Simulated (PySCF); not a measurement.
# CBBr2N: core binding energies at several levels of theory

Aim: compute the core binding energies of CBBr2N (`N#CB(Br)Br`) at several levels, and see how far they spread and what each costs.

Computed with PySCF 2.14.0, with density-fitted response routines of our own, on a single molecule in the gas phase. Atoms are numbered from 0 throughout.

**1. Starting geometry**

5 atoms, charge 0, multiplicity 1; geometry from: PBE0-D3(BJ)/def2-SVP.

Bonds of the start (Å): N0–C1 1.16, C1–B2 1.53, B2–Br3 1.89, B2–Br4 1.89.

**2. Core-electron binding energies: SCAN, X2C**

The job: settings as JSON, then the geometry in Å.

```
{"job": {"kind": "xps"}, "charge": 0, "multiplicity": 1}
N      2.218279     0.008637    -0.016834
C      1.057765     0.000124    -0.011056
B     -0.475402    -0.009874    -0.005468
Br    -1.394971     1.638490    -0.003829
Br    -1.372167    -1.671116    -0.000563
```

Level: delta-SCF UKS SCAN, pcX-2 on the ionised atom, pcseg-1 elsewhere, spin-free X2C.

Run with:

```sh
$ OMP_NUM_THREADS=1 python probes_run.py task.json out
```

One launch serves the whole session: the jobs run in the order shown.

Output:

```text
ground state, core basis on atom 0 (N), 127 functions
  cycle   1  E = -5315.00928989  |g| = 3.67e-01
  cycle   2  E = -5314.78004218  |g| = 1.02e+00
  cycle   3  E = -5315.03960632  |g| = 1.60e-01
  cycle   4  E = -5315.04491833  |g| = 5.00e-02
  cycle   5  E = -5315.04553014  |g| = 1.69e-02
  cycle   6  E = -5315.04562084  |g| = 3.73e-03
  cycle   7  E = -5315.04562105  |g| = 1.34e-03
  cycle   8  E = -5315.04562687  |g| = 1.55e-04
  E(ground) = -5315.33877967 Eh
hole in N 1s of atom 0
  cycle   1  E = -5299.42159438  |g| = 1.84e+00
  cycle   2  E = -5295.27854833  |g| = 2.79e+00
  cycle   3  E = -5299.51738554  |g| = 9.17e-01
  cycle   4  E = -5299.90277576  |g| = 7.27e-01
  cycle   5  E = -5300.07554714  |g| = 3.57e-01
  cycle   6  E = -5300.13142483  |g| = 4.77e-02
  cycle   7  E = -5300.13288221  |g| = 3.01e-02
  cycle   8  E = -5300.13345401  |g| = 1.07e-02
  cycle   9  E = -5300.13358764  |g| = 5.94e-03
  cycle  10  E = -5300.13364453  |g| = 4.20e-03
  cycle  11  E = -5300.13365516  |g| = 3.32e-03
  cycle  12  E = -5300.13366791  |g| = 9.82e-04
  cycle  13  E = -5300.13366624  |g| = 1.54e-04
  E(ion) = -5300.42629046 Eh   <S^2> = 0.8259   hole on atom = 1.000   binding energy = 405.790 eV
ground state, core basis on atom 1 (C), 127 functions
  cycle   1  E = -5315.03520431  |g| = 5.82e-02
  cycle   2  E = -5315.03475374  |g| = 4.77e-02
  cycle   3  E = -5315.03417698  |g| = 6.87e-02
  cycle   4  E = -5315.03525191  |g| = 9.65e-03
  cycle   5  E = -5315.03527371  |g| = 1.21e-03
  cycle   6  E = -5315.03527869  |g| = 2.02e-04
  E(ground) = -5315.33199216 Eh
hole in C 1s of atom 1
  cycle   1  E = -5303.73994021  |g| = 1.50e+00
  cycle   2  E = -5298.40143987  |g| = 2.81e+00
  cycle   3  E = -5300.64783693  |g| = 1.73e+00
  cycle   4  E = -5303.56687747  |g| = 1.25e+00
  cycle   5  E = -5304.12400143  |g| = 4.84e-01
  cycle   6  E = -5304.25305689  |g| = 2.30e-01
  cycle   7  E = -5304.27916770  |g| = 1.31e-01
  cycle   8  E = -5304.28791367  |g| = 2.79e-02
  cycle   9  E = -5304.28852282  |g| = 8.73e-03
  cycle  10  E = -5304.28863061  |g| = 4.55e-03
  cycle  11  E = -5304.28869159  |g| = 3.13e-03
  cycle  12  E = -5304.28871432  |g| = 3.34e-03
  cycle  13  E = -5304.28872916  |g| = 9.07e-04
  cycle  14  E = -5304.28873085  |g| = 2.99e-04
  E(ion) = -5304.58214349 Eh   <S^2> = 0.8235   hole on atom = 1.000   binding energy = 292.518 eV
ground state, core basis on atom 2 (B), 127 functions
  cycle   1  E = -5315.02579484  |g| = 6.51e-02
  cycle   2  E = -5315.02140838  |g| = 1.40e-01
  cycle   3  E = -5315.02613320  |g| = 3.86e-02
  cycle   4  E = -5315.02635265  |g| = 2.11e-02
  cycle   5  E = -5315.02649138  |g| = 9.74e-04
  cycle   6  E = -5315.02648622  |g| = 2.71e-04
  E(ground) = -5315.32297621 Eh
hole in B 1s of atom 2
  cycle   1  E = -5307.27414321  |g| = 1.18e+00
  cycle   2  E = -5305.12816045  |g| = 2.36e+00
  cycle   3  E = -5307.50599231  |g| = 6.39e-01
  cycle   4  E = -5307.51122955  |g| = 6.07e-01
  cycle   5  E = -5307.67165340  |g| = 2.36e-01
  cycle   6  E = -5307.70691930  |g| = 4.48e-02
  cycle   7  E = -5307.70827989  |g| = 2.33e-02
  cycle   8  E = -5307.70883236  |g| = 7.75e-03
  cycle   9  E = -5307.70898021  |g| = 4.76e-03
  cycle  10  E = -5307.70898165  |g| = 7.06e-03
  cycle  11  E = -5307.70903322  |g| = 1.32e-03
  cycle  12  E = -5307.70904149  |g| = 5.83e-04
  cycle  13  E = -5307.70904207  |g| = 3.84e-04
  E(ion) = -5308.00070520 Eh   <S^2> = 0.8611   hole on atom = 1.000   binding energy = 199.249 eV
```

It took 11 s on 1 thread of Arm Neoverse V1, shared host; peak memory 0.45 GiB.

The holes in one table. −ε is the ground-state orbital energy:

| hole | stands for | environment | ΔSCF (eV) | −ε (eV) | ⟨S²⟩ |
| --- | --- | --- | --- | --- | --- |
| N1s on N0 | N0 | nitrile nitrogen | 405.79 | 387.0 | 0.826 |
| C1s on C1 | C1 | nitrile carbon | 292.52 | 275.0 | 0.823 |
| B1s on B2 | B2 | boron bonded to C, 2 Br | 199.25 (doubtful) | 184.0 | 0.861 |

Doubtful: the ion did not converge, its hole moved, or its ⟨S²⟩ is well above 0.75.

**3. Core holes by ΔSCF: B3LYP, X2C**

Same as in step 2 but for these lines:

```diff
@@ -1,2 +1,2 @@
-{"job": {"kind": "xps"}, "charge": 0, "multiplicity": 1}
+{"job": {"kind": "xps", "xc": "B3LYP"}, "charge": 0, "multiplicity": 1}
 N      2.218279     0.008637    -0.016834
```

Method: delta-SCF UKS B3LYP, pcX-2 on the ionised atom, pcseg-1 elsewhere, spin-free X2C.

Output:

```text
ground state, core basis on atom 0 (N), 127 functions
  cycle   1  E = -5315.15470004  |g| = 4.36e-01
  cycle   2  E = -5314.90505376  |g| = 1.11e+00
  cycle   3  E = -5315.20440961  |g| = 1.02e-01
  cycle   4  E = -5315.20637416  |g| = 4.99e-02
  cycle   5  E = -5315.20697396  |g| = 1.04e-02
  cycle   6  E = -5315.20701165  |g| = 1.22e-03
  cycle   7  E = -5315.20701100  |g| = 4.20e-04
  E(ground) = -5315.21428260 Eh
hole in N 1s of atom 0
  cycle   1  E = -5299.59171012  |g| = 1.85e+00
  cycle   2  E = -5295.74204439  |g| = 2.80e+00
  cycle   3  E = -5299.82460886  |g| = 8.18e-01
  cycle   4  E = -5300.08649180  |g| = 6.91e-01
  cycle   5  E = -5300.26526705  |g| = 2.51e-01
  cycle   6  E = -5300.29127483  |g| = 3.56e-02
  cycle   7  E = -5300.29207222  |g| = 1.49e-02
  cycle   8  E = -5300.29220615  |g| = 6.45e-03
  cycle   9  E = -5300.29224154  |g| = 2.69e-03
  cycle  10  E = -5300.29225132  |g| = 1.37e-03
  cycle  11  E = -5300.29225065  |g| = 5.36e-04
  cycle  12  E = -5300.29225340  |g| = 2.76e-04
  E(ion) = -5300.29957538 Eh   <S^2> = 0.7807   hole on atom = 1.000   binding energy = 405.850 eV
ground state, core basis on atom 1 (C), 127 functions
  cycle   1  E = -5315.19884404  |g| = 5.44e-02
  cycle   2  E = -5315.19710536  |g| = 9.59e-02
  cycle   3  E = -5315.19895982  |g| = 2.63e-02
  cycle   4  E = -5315.19911603  |g| = 3.23e-03
  cycle   5  E = -5315.19911231  |g| = 4.88e-04
  E(ground) = -5315.20643071 Eh
hole in C 1s of atom 1
  cycle   1  E = -5303.90691346  |g| = 1.51e+00
  cycle   2  E = -5298.81123708  |g| = 2.79e+00
  cycle   3  E = -5303.60360111  |g| = 1.11e+00
  cycle   4  E = -5304.22964814  |g| = 7.26e-01
  cycle   5  E = -5304.41248262  |g| = 2.60e-01
  cycle   6  E = -5304.43866035  |g| = 9.57e-02
  cycle   7  E = -5304.44382784  |g| = 2.24e-02
  cycle   8  E = -5304.44424496  |g| = 4.93e-03
  cycle   9  E = -5304.44431018  |g| = 3.31e-03
  cycle  10  E = -5304.44433834  |g| = 1.78e-03
  cycle  11  E = -5304.44434900  |g| = 8.21e-04
  cycle  12  E = -5304.44435302  |g| = 2.66e-04
  E(ion) = -5304.45167639 Eh   <S^2> = 0.7832   hole on atom = 1.000   binding energy = 292.652 eV
ground state, core basis on atom 2 (B), 127 functions
  cycle   1  E = -5315.19077111  |g| = 3.65e-02
  cycle   2  E = -5315.19062572  |g| = 3.00e-02
  cycle   3  E = -5315.19082358  |g| = 1.70e-02
  cycle   4  E = -5315.19087985  |g| = 1.04e-02
  cycle   5  E = -5315.19090377  |g| = 1.18e-03
  cycle   6  E = -5315.19090801  |g| = 1.11e-04
  E(ground) = -5315.19800866 Eh
hole in B 1s of atom 2
  cycle   1  E = -5307.42101045  |g| = 1.18e+00
  cycle   2  E = -5305.64225760  |g| = 2.21e+00
  cycle   3  E = -5307.73380221  |g| = 5.10e-01
  cycle   4  E = -5307.76822098  |g| = 4.49e-01
  cycle   5  E = -5307.84916514  |g| = 1.48e-01
  cycle   6  E = -5307.86115121  |g| = 2.49e-02
  cycle   7  E = -5307.86152171  |g| = 7.78e-03
  cycle   8  E = -5307.86158150  |g| = 2.04e-03
  cycle   9  E = -5307.86159572  |g| = 9.51e-04
  cycle  10  E = -5307.86160298  |g| = 7.03e-04
  cycle  11  E = -5307.86160055  |g| = 2.84e-04
  E(ion) = -5307.86873165 Eh   <S^2> = 0.7788   hole on atom = 1.000   binding energy = 199.440 eV
```

Wall time 23 s (1 thread of Arm Neoverse V1, shared host); peak memory 0.54 GiB.

Binding energies by hole, beside the orbital energy of the ground state; the difference holds orbital relaxation and, for a density functional, its self-interaction error:

| hole | stands for | environment | ΔSCF (eV) | −ε (eV) | ⟨S²⟩ |
| --- | --- | --- | --- | --- | --- |
| N1s on N0 | N0 | nitrile nitrogen | 405.85 | 390.8 | 0.781 |
| C1s on C1 | C1 | nitrile carbon | 292.65 | 278.4 | 0.783 |
| B1s on B2 | B2 | boron bonded to C, 2 Br | 199.44 | 187.7 | 0.779 |

**4. X-ray photoelectron lines: PBE0, X2C**

Same as in step 3 but for these lines:

```diff
@@ -1,2 +1,2 @@
-{"job": {"kind": "xps", "xc": "B3LYP"}, "charge": 0, "multiplicity": 1}
+{"job": {"kind": "xps", "xc": "PBE0"}, "charge": 0, "multiplicity": 1}
 N      2.218279     0.008637    -0.016834
```

Level: delta-SCF UKS PBE0, pcX-2 on the ionised atom, pcseg-1 elsewhere, spin-free X2C.

Output:

```text
ground state, core basis on atom 0 (N), 127 functions
  cycle   1  E = -5314.34693338  |g| = 4.20e-01
  cycle   2  E = -5314.14993199  |g| = 1.00e+00
  cycle   3  E = -5314.39504706  |g| = 8.97e-02
  cycle   4  E = -5314.39655947  |g| = 4.63e-02
  cycle   5  E = -5314.39708279  |g| = 7.19e-03
  cycle   6  E = -5314.39709946  |g| = 9.12e-04
  cycle   7  E = -5314.39710244  |g| = 3.43e-04
  E(ground) = -5314.40282605 Eh
hole in N 1s of atom 0
  cycle   1  E = -5298.79689916  |g| = 1.85e+00
  cycle   2  E = -5295.36478333  |g| = 2.71e+00
  cycle   3  E = -5299.09447100  |g| = 7.59e-01
  cycle   4  E = -5299.33792187  |g| = 6.04e-01
  cycle   5  E = -5299.47583834  |g| = 2.32e-01
  cycle   6  E = -5299.49838082  |g| = 3.05e-02
  cycle   7  E = -5299.49896986  |g| = 1.34e-02
  cycle   8  E = -5299.49910357  |g| = 5.81e-03
  cycle   9  E = -5299.49914891  |g| = 3.18e-03
  cycle  10  E = -5299.49917304  |g| = 1.62e-03
  cycle  11  E = -5299.49917590  |g| = 4.33e-04
  E(ion) = -5299.50496665 Eh   <S^2> = 0.7922   hole on atom = 1.000   binding energy = 405.391 eV
ground state, core basis on atom 1 (C), 127 functions
  cycle   1  E = -5314.38870595  |g| = 6.98e-02
  cycle   2  E = -5314.38690233  |g| = 9.88e-02
  cycle   3  E = -5314.38869654  |g| = 3.93e-02
  cycle   4  E = -5314.38903769  |g| = 2.72e-03
  cycle   5  E = -5314.38903828  |g| = 3.70e-04
  E(ground) = -5314.39481249 Eh
hole in C 1s of atom 1
  cycle   1  E = -5303.11564389  |g| = 1.51e+00
  cycle   2  E = -5298.50505260  |g| = 2.72e+00
  cycle   3  E = -5302.94081956  |g| = 1.03e+00
  cycle   4  E = -5303.45976883  |g| = 6.92e-01
  cycle   5  E = -5303.63006773  |g| = 2.20e-01
  cycle   6  E = -5303.64880690  |g| = 8.23e-02
  cycle   7  E = -5303.65273898  |g| = 1.86e-02
  cycle   8  E = -5303.65307974  |g| = 6.06e-03
  cycle   9  E = -5303.65320356  |g| = 4.07e-03
  cycle  10  E = -5303.65327594  |g| = 2.13e-03
  cycle  11  E = -5303.65329449  |g| = 8.83e-04
  cycle  12  E = -5303.65329393  |g| = 2.65e-04
  E(ion) = -5303.65909905 Eh   <S^2> = 0.8017   hole on atom = 1.000   binding energy = 292.134 eV
ground state, core basis on atom 2 (B), 127 functions
  cycle   1  E = -5314.38157418  |g| = 4.91e-02
  cycle   2  E = -5314.38147915  |g| = 2.85e-02
  cycle   3  E = -5314.38159592  |g| = 2.08e-02
  cycle   4  E = -5314.38171079  |g| = 9.17e-03
  cycle   5  E = -5314.38172585  |g| = 1.44e-03
  cycle   6  E = -5314.38172221  |g| = 6.73e-05
  E(ground) = -5314.38725249 Eh
hole in B 1s of atom 2
  cycle   1  E = -5306.63228386  |g| = 1.18e+00
  cycle   2  E = -5305.12181750  |g| = 2.06e+00
  cycle   3  E = -5306.94800442  |g| = 4.96e-01
  cycle   4  E = -5306.99922701  |g| = 3.94e-01
  cycle   5  E = -5307.06202301  |g| = 1.23e-01
  cycle   6  E = -5307.07025207  |g| = 2.07e-02
  cycle   7  E = -5307.07053604  |g| = 6.96e-03
  cycle   8  E = -5307.07060591  |g| = 2.74e-03
  cycle   9  E = -5307.07064194  |g| = 1.20e-03
  cycle  10  E = -5307.07065136  |g| = 5.64e-04
  cycle  11  E = -5307.07065510  |g| = 3.39e-04
  E(ion) = -5307.07621114 Eh   <S^2> = 0.7986   hole on atom = 1.000   binding energy = 198.944 eV
```

Run time: 23 s. Hardware: 1 thread of Arm Neoverse V1, shared host; peak memory 0.57 GiB.

The holes in one table. −ε is the ground-state orbital energy:

| hole | stands for | environment | ΔSCF (eV) | −ε (eV) | ⟨S²⟩ |
| --- | --- | --- | --- | --- | --- |
| N1s on N0 | N0 | nitrile nitrogen | 405.39 | 392.6 | 0.792 |
| C1s on C1 | C1 | nitrile carbon | 292.13 | 279.8 | 0.802 |
| B1s on B2 | B2 | boron bonded to C, 2 Br | 198.94 | 188.8 | 0.799 |

**5. X-ray photoelectron lines: PBE, X2C**

Same as in step 4 but for these lines:

```diff
@@ -1,2 +1,2 @@
-{"job": {"kind": "xps", "xc": "PBE0"}, "charge": 0, "multiplicity": 1}
+{"job": {"kind": "xps", "xc": "PBE"}, "charge": 0, "multiplicity": 1}
 N      2.218279     0.008637    -0.016834
```

With the program's defaults for keys left out, this is: delta-SCF UKS PBE, pcX-2 on the ionised atom, pcseg-1 elsewhere, spin-free X2C.

Output:

```text
ground state, core basis on atom 0 (N), 127 functions
  cycle   1  E = -5314.20466923  |g| = 3.59e-01
  cycle   2  E = -5313.92869623  |g| = 1.10e+00
  cycle   3  E = -5314.23191470  |g| = 1.67e-01
  cycle   4  E = -5314.23772904  |g| = 5.54e-02
  cycle   5  E = -5314.23843867  |g| = 2.18e-02
  cycle   6  E = -5314.23859305  |g| = 4.67e-03
  cycle   7  E = -5314.23859890  |g| = 6.31e-04
  cycle   8  E = -5314.23859500  |g| = 2.12e-04
  E(ground) = -5314.24653949 Eh
hole in N 1s of atom 0
  cycle   1  E = -5298.65870390  |g| = 1.86e+00
  cycle   2  E = -5294.05930041  |g| = 2.98e+00
  cycle   3  E = -5298.66059414  |g| = 9.82e-01
  cycle   4  E = -5299.01449084  |g| = 8.94e-01
  cycle   5  E = -5299.29640665  |g| = 3.81e-01
  cycle   6  E = -5299.36124273  |g| = 4.61e-02
  cycle   7  E = -5299.36229502  |g| = 2.88e-02
  cycle   8  E = -5299.36270530  |g| = 1.18e-02
  cycle   9  E = -5299.36277828  |g| = 2.05e-03
  cycle  10  E = -5299.36278022  |g| = 1.13e-03
  cycle  11  E = -5299.36278026  |g| = 1.19e-03
  cycle  12  E = -5299.36278134  |g| = 1.83e-04
  E(ion) = -5299.37080532 Eh   <S^2> = 0.7767   hole on atom = 1.000   binding energy = 404.789 eV
ground state, core basis on atom 1 (C), 127 functions
  cycle   1  E = -5314.22994385  |g| = 8.69e-02
  cycle   2  E = -5314.22313695  |g| = 1.81e-01
  cycle   3  E = -5314.22949642  |g| = 6.48e-02
  cycle   4  E = -5314.23045306  |g| = 7.58e-03
  cycle   5  E = -5314.23046704  |g| = 1.22e-03
  cycle   6  E = -5314.23046947  |g| = 6.19e-04
  cycle   7  E = -5314.23046162  |g| = 6.47e-05
  E(ground) = -5314.23847594 Eh
hole in C 1s of atom 1
  cycle   1  E = -5302.97539764  |g| = 1.52e+00
  cycle   2  E = -5296.98756589  |g| = 3.05e+00
  cycle   3  E = -5299.76988441  |g| = 1.77e+00
  cycle   4  E = -5302.56345160  |g| = 1.45e+00
  cycle   5  E = -5301.89925238  |g| = 1.47e+00
  cycle   6  E = -5303.47115677  |g| = 3.11e-01
  cycle   7  E = -5303.51116548  |g| = 1.28e-01
  cycle   8  E = -5303.51576988  |g| = 5.59e-02
  cycle   9  E = -5303.51747808  |g| = 2.38e-02
  cycle  10  E = -5303.51774238  |g| = 9.80e-03
  cycle  11  E = -5303.51778976  |g| = 6.81e-03
  cycle  12  E = -5303.51782863  |g| = 9.26e-04
  cycle  13  E = -5303.51782759  |g| = 3.01e-04
  E(ion) = -5303.52587721 Eh   <S^2> = 0.7761   hole on atom = 1.000   binding energy = 291.505 eV
ground state, core basis on atom 2 (B), 127 functions
  cycle   1  E = -5314.22254806  |g| = 6.00e-02
  cycle   2  E = -5314.22197690  |g| = 4.96e-02
  cycle   3  E = -5314.22223013  |g| = 4.08e-02
  cycle   4  E = -5314.22267162  |g| = 1.88e-02
  cycle   5  E = -5314.22275231  |g| = 4.03e-03
  cycle   6  E = -5314.22274715  |g| = 3.10e-04
  E(ground) = -5314.23044806 Eh
hole in B 1s of atom 2
  cycle   1  E = -5306.49845642  |g| = 1.19e+00
  cycle   2  E = -5303.68444610  |g| = 2.65e+00
  cycle   3  E = -5306.73360647  |g| = 6.71e-01
  cycle   4  E = -5306.61028608  |g| = 7.90e-01
  cycle   5  E = -5306.88014988  |g| = 3.11e-01
  cycle   6  E = -5306.93962989  |g| = 5.71e-02
  cycle   7  E = -5306.94086609  |g| = 3.71e-02
  cycle   8  E = -5306.94180288  |g| = 7.28e-03
  cycle   9  E = -5306.94182647  |g| = 5.19e-03
  cycle  10  E = -5306.94184806  |g| = 6.32e-04
  cycle  11  E = -5306.94185464  |g| = 2.62e-04
  E(ion) = -5306.94958171 Eh   <S^2> = 0.7860   hole on atom = 1.000   binding energy = 198.122 eV
```

It took 7.9 s on 1 thread of Arm Neoverse V1, shared host; peak memory 0.51 GiB.

The holes in one table. −ε is the ground-state orbital energy:

| hole | stands for | environment | ΔSCF (eV) | −ε (eV) | ⟨S²⟩ |
| --- | --- | --- | --- | --- | --- |
| N1s on N0 | N0 | nitrile nitrogen | 404.79 | 381.5 | 0.777 |
| C1s on C1 | C1 | nitrile carbon | 291.50 | 270.4 | 0.776 |
| B1s on B2 | B2 | boron bonded to C, 2 Br | 198.12 | 180.8 | 0.786 |

[end of part 1 of 2]
